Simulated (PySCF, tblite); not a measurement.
**C₄H₁₂BBrGe: geometry, infrared bands and NMR shifts**

What infrared bands and NMR shifts should C₄H₁₂BBrGe (`C[C@@H]([CH2][GeH3])CBBr`) show?

Computed with tblite 0.8.0 and PySCF 2.14.0, with density-fitted response routines of our own, on a single molecule in the gas phase. Atoms are numbered from 0 throughout.

## (1) The molecule as given

19 atoms, charge 0, multiplicity 1; geometry from: force field or distance geometry start.

Bonds of the start (Å): C0–C1 1.55, C1–C2 1.54, C2–Ge3 1.94, C1–C4 1.53, C4–B5 1.60, B5–Br6 2.00, C0–H7 1.11, C0–H8 1.11, C0–H9 1.10, C1–H10 1.12, C2–H11 1.12, C2–H12 1.10, Ge3–H13 1.56, Ge3–H14 1.55, Ge3–H15 1.57, C4–H16 1.11, C4–H17 1.12, B5–H18 1.19.

## (2) Geometry optimisation with GFN2-xTB

What the job is given:

```
{"job": {"kind": "relax", "xc": "GFN2-xTB", "basis": "xTB"}, "charge": 0, "multiplicity": 1}
C      0.258900    -1.804000    -0.536600
C     -0.260400    -0.415300    -0.099000
C      0.719900     0.690200    -0.549200
Ge     2.390600     0.682800     0.437500
C     -1.679600    -0.191900    -0.638200
B     -2.423600     1.043700     0.045500
Br    -2.992200     2.623400    -1.045600
H     -0.443100    -2.590100    -0.192500
H      0.339600    -1.852400    -1.641600
H      1.237100    -2.023000    -0.085000
H     -0.306000    -0.422400     1.021700
H      0.253800     1.689800    -0.383300
H      0.924600     0.597900    -1.627500
H      3.233000    -0.574100     0.067600
H      3.202100     1.953900     0.092400
H      2.084900     0.669800     1.978100
H     -2.307900    -1.082200    -0.453900
H     -1.638700    -0.032300    -1.744200
H     -2.602700     1.045500     1.221100
```

Started as:

```
OMP_NUM_THREADS=1 python probes_run.py task.json out
```

One launch serves the whole session: the jobs run in the order shown.

The program printed:

```text
step      E/eV     max force
  0    -596.93841    1.864
  1    -597.08892    1.512
  2    -597.21941    0.676
  3    -597.24299    0.400
  4    -597.26389    0.230
  5    -597.26940    0.235
  6    -597.27642    0.158
  7    -597.27831    0.101
  8    -597.28035    0.110
  9    -597.28164    0.111
 10    -597.28300    0.080
 11    -597.28396    0.072
 12    -597.28467    0.056
 13    -597.28516    0.053
 14    -597.28557    0.049
 15    -597.28593    0.055
 16    -597.28623    0.052
 17    -597.28651    0.044
 18    -597.28678    0.042
 19    -597.28706    0.048
 20    -597.28736    0.052
 21    -597.28772    0.049
 22    -597.28814    0.054
 23    -597.28858    0.052
 24    -597.28901    0.051
 25    -597.28946    0.061
 26    -597.28998    0.051
 27    -597.29053    0.057
 28    -597.29103    0.065
 29    -597.29148    0.068
 30    -597.29196    0.059
 31    -597.29256    0.061
 32    -597.29323    0.057
 33    -597.29382    0.053
 34    -597.29429    0.056
 35    -597.29470    0.053
 36    -597.29506    0.053
 37    -597.29540    0.056
 38    -597.29575    0.049
 39    -597.29611    0.050
 40    -597.29650    0.047
 41    -597.29690    0.051
 42    -597.29732    0.052
 43    -597.29783    0.061
 44    -597.29841    0.056
 45    -597.29896    0.054
 46    -597.29948    0.059
 47    -597.30008    0.068
 48    -597.30078    0.085
 49    -597.30140    0.073
 50    -597.30197    0.052
 51    -597.30242    0.049
 52    -597.30295    0.056
 53    -597.30367    0.078
 54    -597.30498    0.094
 55    -597.30629    0.080
 56    -597.30733    0.063
 57    -597.30815    0.065
 58    -597.30876    0.073
 59    -597.30931    0.065
 60    -597.30984    0.046
 61    -597.31036    0.044
 62    -597.31058    0.042
 63    -597.31093    0.027
 64    -597.31109    0.026
 65    -597.31122    0.024
 66    -597.31134    0.024
 67    -597.31147    0.032
 68    -597.31164    0.036
 69    -597.31182    0.030
 70    -597.31196    0.023
 71    -597.31207    0.023
 72    -597.31217    0.028
 73    -597.31229    0.034
 74    -597.31242    0.033
 75    -597.31255    0.027
 76    -597.31270    0.028
 77    -597.31290    0.035
 78    -597.31315    0.036
 79    -597.31342    0.036
 80    -597.31368    0.036
 81    -597.31401    0.042
 82    -597.31452    0.068
 83    -597.31524    0.078
 84    -597.31598    0.070
 85    -597.31627    0.071
 86    -597.31671    0.041
 87    -597.31689    0.035
 88    -597.31718    0.026
 89    -597.31733    0.026
 90    -597.31749    0.019
 91    -597.31756    0.015
 92    -597.31763    0.018
 93    -597.31768    0.017
 94    -597.31773    0.012
 95    -597.31776    0.012
 96    -597.31778    0.013
 97    -597.31782    0.018
 98    -597.31786    0.021
 99    -597.31791    0.017
100    -597.31795    0.015
101    -597.31799    0.015
102    -597.31804    0.022
103    -597.31813    0.030
104    -597.31822    0.028
105    -597.31830    0.015
106    -597.31833    0.011
107    -597.31835    0.013
108    -597.31837    0.015
109    -597.31840    0.013
110    -597.31842    0.009
```

Hardware: 1 thread of Arm Neoverse N1, shared host.

Along the way: (not every step is listed)

| step | energy from step 0 (eV) | largest force (eV/Å) |
| --- | --- | --- |
| 0 | 0.0000 | 1.8638 |
| 1 | -0.1505 | 1.5119 |
| 2 | -0.2810 | 0.6759 |
| 3 | -0.3046 | 0.3996 |
| 4 | -0.3255 | 0.2304 |
| 5 | -0.3310 | 0.2350 |
| 6 | -0.3380 | 0.1584 |
| 7 | -0.3399 | 0.1008 |
| 8 | -0.3419 | 0.1099 |
| 17 | -0.3481 | 0.0441 |
| 26 | -0.3516 | 0.0510 |
| 35 | -0.3563 | 0.0530 |
| 44 | -0.3600 | 0.0561 |
| 53 | -0.3653 | 0.0782 |
| 62 | -0.3722 | 0.0424 |
| 71 | -0.3737 | 0.0226 |
| 80 | -0.3753 | 0.0360 |
| 89 | -0.3789 | 0.0258 |
| 98 | -0.3795 | 0.0211 |
| 105 | -0.3799 | 0.0154 |
| 106 | -0.3799 | 0.0115 |
| 107 | -0.3799 | 0.0128 |
| 108 | -0.3800 | 0.0150 |
| 109 | -0.3800 | 0.0132 |
| 110 | -0.3800 | 0.0090 |

Distances of close pairs at the start and the end, largest changes first:

| bond | before (Å) | after (Å) | change (Å) |
| --- | --- | --- | --- |
| B5–Br6 | 2.002 | 1.865 | -0.138 |
| Ge3–H15 | 1.571 | 1.495 | -0.075 |
| Ge3–H13 | 1.558 | 1.496 | -0.062 |
| Ge3–H14 | 1.547 | 1.495 | -0.052 |
| C2–Ge3 | 1.940 | 1.975 | +0.035 |
| C1–H10 | 1.122 | 1.097 | -0.025 |
| C4–B5 | 1.596 | 1.573 | -0.023 |
| C4–H17 | 1.118 | 1.096 | -0.022 |

The final coordinates are the input of the step that follows.

## (3) Harmonic vibrations with GFN2-xTB

What the job is given:

```
{"job": {"kind": "ir", "xc": "GFN2-xTB", "basis": "xTB"}, "charge": 0, "multiplicity": 1}
C      0.246329    -1.755424    -0.477882
C     -0.287480    -0.397611    -0.036413
C      0.688206     0.715500    -0.414491
Ge     2.470727     0.560507     0.421675
C     -1.663299    -0.118070    -0.664345
B     -2.405919     1.164978    -0.139385
Br    -3.668906     2.014616    -1.216168
H     -0.454830    -2.549201    -0.227562
H      0.413731    -1.767815    -1.553524
H      1.193455    -1.965561     0.019389
H     -0.399505    -0.405604     1.054942
H      0.261641     1.678010    -0.119009
H      0.803470     0.746800    -1.500552
H      3.364354    -0.416559    -0.273905
H      3.177526     1.877864     0.407374
H      2.355448     0.123218     1.847102
H     -2.316556    -0.974191    -0.442037
H     -1.556874    -0.119078    -1.754957
H     -2.231321     1.596870     0.936888
```

The program printed:

```text
mode    cm-1     km/mol
  1      19.7      3.39
  2      54.4      1.66
  3     103.9      2.80
  4     118.4      0.45
  5     157.1      3.18
  6     157.6      0.06
  7     211.0      2.03
  8     245.4      0.33
  9     329.0      3.32
 10     380.6      2.73
 11     431.3      3.77
 12     466.9     48.85
 13     496.2     56.34
 14     558.9     33.46
 15     655.5     39.36
 16     729.2     30.50
 17     774.3    211.59
 18     786.8    356.42
 19     812.2     92.88
 20     863.6     92.57
 21     874.5    119.93
 22     898.1      3.84
 23     950.2     13.04
 24     994.7      3.15
 25    1031.2     35.26
 26    1054.1      7.58
 27    1078.7     89.95
 28    1131.0     31.70
 29    1150.1     60.47
 30    1210.5     11.90
 31    1236.5     13.79
 32    1277.8     20.39
 33    1333.8      8.76
 34    1346.0     36.55
 35    1411.7      5.25
 36    1449.7      9.90
 37    1462.2      0.07
 38    1490.7      3.23
 39    1496.7      2.57
 40    1985.3    159.70
 41    2070.6    449.37
 42    2076.1    455.90
 43    2629.6     73.32
 44    2888.0     21.80
 45    2908.6     34.68
 46    2934.4     62.53
 47    2944.0     43.63
 48    2953.8     47.09
 49    2996.6     51.58
 50    3021.0     39.57
 51    3027.2     27.88
```

Which atoms move in the most intense modes:

| cm⁻¹ | km/mol | atoms |
| --- | --- | --- |
| 774 | 211.6 | C2 20 %, H11 17 %, H12 16 %, H13 16 % |
| 787 | 356.4 | H15 31 %, H14 25 %, H13 16 % |
| 812 | 92.9 | C4 24 %, B5 21 %, H18 20 %, H16 15 % |
| 864 | 92.6 | H15 50 %, H13 23 %, H14 22 % |
| 874 | 119.9 | H13 42 %, H14 37 % |
| 1985 | 159.7 | H13 35 %, H15 33 %, H14 31 % |
| 2071 | 449.4 | H13 63 %, H15 22 %, H14 13 % |
| 2076 | 455.9 | H14 55 %, H15 43 % |

## (4) Nuclear shieldings: PBE0/pcSseg-1

Same as in step 3 but for these lines:

```diff
@@ -1,2 +1,2 @@
-{"job": {"kind": "ir", "xc": "GFN2-xTB", "basis": "xTB"}, "charge": 0, "multiplicity": 1}
+{"job": {"kind": "nmr", "xc": "PBE0", "basis": "pcSseg-1"}, "charge": 0, "multiplicity": 1}
 C      0.246329    -1.755424    -0.477882
```

With the program's defaults for keys left out, this is: GIAO PBE0/pcSseg-1 NMR shielding, non-relativistic, gas phase.

The program printed:

```text
coarse grid: 70312 points
cycle   1  E = -4834.2794490506  dE = -1.356e+00  |g| = 1.135e+00  |ddm| = 3.905e+00
cycle   2  E = -4834.2513083867  dE =  2.814e-02  |g| = 9.928e-01  |ddm| = 1.039e+00
cycle   3  E = -4834.3585777559  dE = -1.073e-01  |g| = 1.869e-01  |ddm| = 7.506e-01
cycle   4  E = -4834.3646302514  dE = -6.052e-03  |g| = 4.688e-02  |ddm| = 2.038e-01
cycle   5  E = -4834.3651637137  dE = -5.335e-04  |g| = 1.111e-02  |ddm| = 5.392e-02
cycle   6  E = -4834.3651860705  dE = -2.236e-05  |g| = 1.490e-03  |ddm| = 9.697e-03
cycle   7  E = -4834.3651862605  dE = -1.900e-07  |g| = 5.372e-04  |ddm| = 1.784e-03
final grid: 146616 points
cycle   8  E = -4834.3651763833  dE = -5.307e-08  |g| = 6.872e-04  |ddm| = 2.559e-03
cycle   9  E = -4834.3651763266  dE =  5.678e-08  |g| = 8.745e-04  |ddm| = 1.513e-03
cycle  10  E = -4834.3651764745  dE = -1.479e-07  |g| = 5.324e-05  |ddm| = 8.274e-04
cycle  11  E = -4834.3651764752  dE = -7.058e-10  |g| = 1.038e-05  |ddm| = 6.022e-05
converged SCF energy = -4834.3651764752

GIAO shielding tensors (ppm)
atom      isotropic    diamagn.    paramagn.     s11        s22        s33       span
  0 C      159.853     248.710     -88.857    146.088    150.201    183.270     37.182
  1 C      150.424     246.150     -95.726    143.172    147.732    160.368     17.196
  2 C      162.745     252.258     -89.513    143.732    155.327    189.176     45.443
  3 Ge    1571.616    2755.113   -1183.497   1487.129   1536.326   1691.393    204.264
  4 C      134.295     251.615    -117.320    105.084    133.285    164.517     59.432
  5 B       15.849     189.792    -173.942    -52.264     -7.110    106.921    159.185
  6 Br    2012.769    3123.026   -1110.257   1270.430   1992.966   2774.911   1504.481
  7 H       30.569      30.873      -0.304     26.322     27.983     37.402     11.080
  8 H       31.041      31.586      -0.545     28.378     28.679     36.067      7.689
  9 H       30.361      31.510      -1.149     24.382     31.238     35.464     11.082
 10 H       29.476      33.908      -4.432     26.090     28.663     33.673      7.583
 11 H       30.812      32.821      -2.009     24.157     31.570     36.708     12.551
 12 H       30.999      32.807      -1.807     26.360     31.199     35.440      9.080
 13 H       28.120      29.271      -1.150     21.141     23.736     39.484     18.343
 14 H       28.283      28.705      -0.423     21.403     22.757     40.688     19.285
 15 H       28.330      29.504      -1.174     21.674     23.831     39.483     17.809
 16 H       30.093      30.549      -0.456     24.751     30.626     34.900     10.149
 17 H       29.866      32.009      -2.143     26.158     28.874     34.568      8.411
 18 H       23.852      28.792      -4.940     19.420     23.587     28.549      9.129
```

Run time: 98 s. Hardware: 1 thread of Arm Neoverse N1, shared host; peak memory 0.97 GiB.

The references, computed at this level on geometries of the same kind, shield at (ppm): 1H TMS 31.72, 13C TMS 186.9, 11B BF3·OEt2 100.1, 73Ge GeMe4 1331, 79Br HBr 2622. Their shielding less the atom's gives the shift. The references are single molecules in the gas phase. Atoms listed in one row are averaged.

| atoms | environment | σ (ppm) | δ (ppm) |
| --- | --- | --- | --- |
| C4 | sp3 CH2 bonded to B | 134.3 | 52.6 |
| C1 | sp3 CH | 150.4 | 36.5 |
| C0 | methyl carbon | 159.9 | 27.1 |
| C2 | sp3 CH2 bonded to Ge | 162.7 | 24.2 |
| H18 | hydrogen on a boron bonded to C, Br | 23.85 | 7.87 |
| H13, H14, H15 | hydrogen on a germanium bonded to C | 28.24 | 3.47 |
| H10 | hydrogen on an sp3 CH | 29.48 | 2.24 |
| H17 | hydrogen on an sp3 CH2 bonded to B | 29.87 | 1.85 |
| H16 | hydrogen on an sp3 CH2 bonded to B | 30.09 | 1.62 |
| H7, H8, H9 | hydrogen on a methyl carbon | 30.66 | 1.06 |
| H11 | hydrogen on an sp3 CH2 bonded to Ge | 30.81 | 0.90 |
| H12 | hydrogen on an sp3 CH2 bonded to Ge | 31.00 | 0.72 |
| Ge3 | germanium bonded to C, 3 H | 1572 | -241 |
| B5 | boron bonded to C, Br, H | 15.8 | 84.2 |
| Br6 | bromine bonded to B | 2013 | 609 |

The run also stored atomic charges by several schemes (e):

| atoms | Mulliken | IAO | Hirshfeld | ESP fit |
| --- | --- | --- | --- | --- |
| C0 | -0.20 | -0.41 | -0.12 | -0.63 |
| C1 | -0.37 | -0.07 | -0.02 | 0.53 |
| C2 | -0.45 | -0.49 | -0.14 | -0.44 |
| Ge3 | 0.23 | 0.46 | 0.30 | 0.23 |
| C4 | -0.36 | -0.41 | -0.15 | -0.33 |
| B5 | 0.32 | 0.04 | 0.14 | 0.11 |
| Br6 | -0.21 | 0.01 | -0.04 | -0.09 |

Mayer bond orders: C0–C1 1.03, C1–C2 0.99, C2–Ge3 0.94, C1–C4 1.01, C4–B5 1.01, B5–Br6 1.19.

## (5) Outcome

| quantity | value |
| --- | --- |
| strongest single infrared mode (GFN2-xTB) | 2076 cm⁻¹, 456 km/mol |
| zero-point energy (GFN2-xTB) | 91.0 kcal/mol |
| 13C shifts against TMS (PBE0/pcSseg-1) | 52.6, 36.5, 27.1, 24.2 ppm |
| 1H shifts against TMS (PBE0/pcSseg-1, means over atoms taken as alike) | 7.87, 3.47, 2.24, 1.85, 1.62, 1.06, 0.90, 0.72 ppm |
| 73Ge shifts against GeMe4 (PBE0/pcSseg-1) | -241 ppm |
| 11B shifts against BF3·OEt2 (PBE0/pcSseg-1) | 84.2 ppm |
| 79Br shifts against HBr (PBE0/pcSseg-1) | 609 ppm |

In words: Over 110 steps the energy fell by 0.380 eV; of the close pairs, B5–Br6 changed most, 2.002 to 1.865 Å. No mode is imaginary among the 51: a minimum at this level. The strongest single mode, at 2076 cm⁻¹, moves mainly H14 and H15. Unscaled tight-binding wavenumbers are off by several per cent, some by more. Its intensities can rank the bands wrongly. At PBE0/pcSseg-1: Shielding is most anisotropic at Br6 (span 1504 ppm, paramagnetic term -1110 ppm). Spin-orbit coupling is left out, which matters for shieldings and couplings at and beside the heavy atoms.
